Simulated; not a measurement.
Working through an active-space calculation of F2GaH, SMILES [F][GaH][F]

With the program, Python API.

Notebook, run cell by cell (the value of a cell's last expression is shown):

```python
import warnings

import dft as az
from ase import Atoms
```

```python
warnings.simplefilter('ignore', az.DeckWarning)
```

```python
atoms = Atoms(['F', 'Ga', 'F', 'H'], positions=[
    (-0.9266, -0.4587, 1.1373),
    (0.0578, 0.1008, -0.2606),
    (1.6572, -0.4133, 0.3353),
    (-0.7328, 0.711, -1.2323),
])
molecule = az.Crystal.molecule_from_ase(atoms)
```

```python
job = (
    molecule.calculation()
    .basis(gaussian='def2-SVP')
    .correlation(active_electrons=2, active_orbitals=2)
)
for method in [None]:
    summary = (job if method is None else job.correlation(method)).run(threads=1, pin='off').report
    space = summary['configurations']
    state = space['states'][0]
    print(method or 'casscf', f'total {summary["free_energy_ev"] / 27.211386246:.6f} Ha, active-space state {state["energy"]["hartree"]:.6f} Ha, mean field {summary["reference_energy_ev"] / 27.211386246:.6f} Ha')
    print('  determinants', state['n_determinants'], ' natural occupations', [round(n, 3) for n in space['natural_occupations']])
```

    casscf total -2122.373559 Ha, active-space state -2122.373559 Ha, mean field -2122.354154 Ha
      determinants 4  natural occupations [1.981, 0.019]

What to keep in mind:
- Total energies depend on the basis set; only differences at equal settings carry meaning.
- The geometry is a force-field or estimated start, not a minimum of this method, and the basis set is short of its limit. The active space starts as a window about the frontier orbitals and is then optimised, not chosen by chemistry.
- It ran for 6.9 s on 1 thread of Arm Neoverse V1 (shared host), peak memory 0.2 GiB.
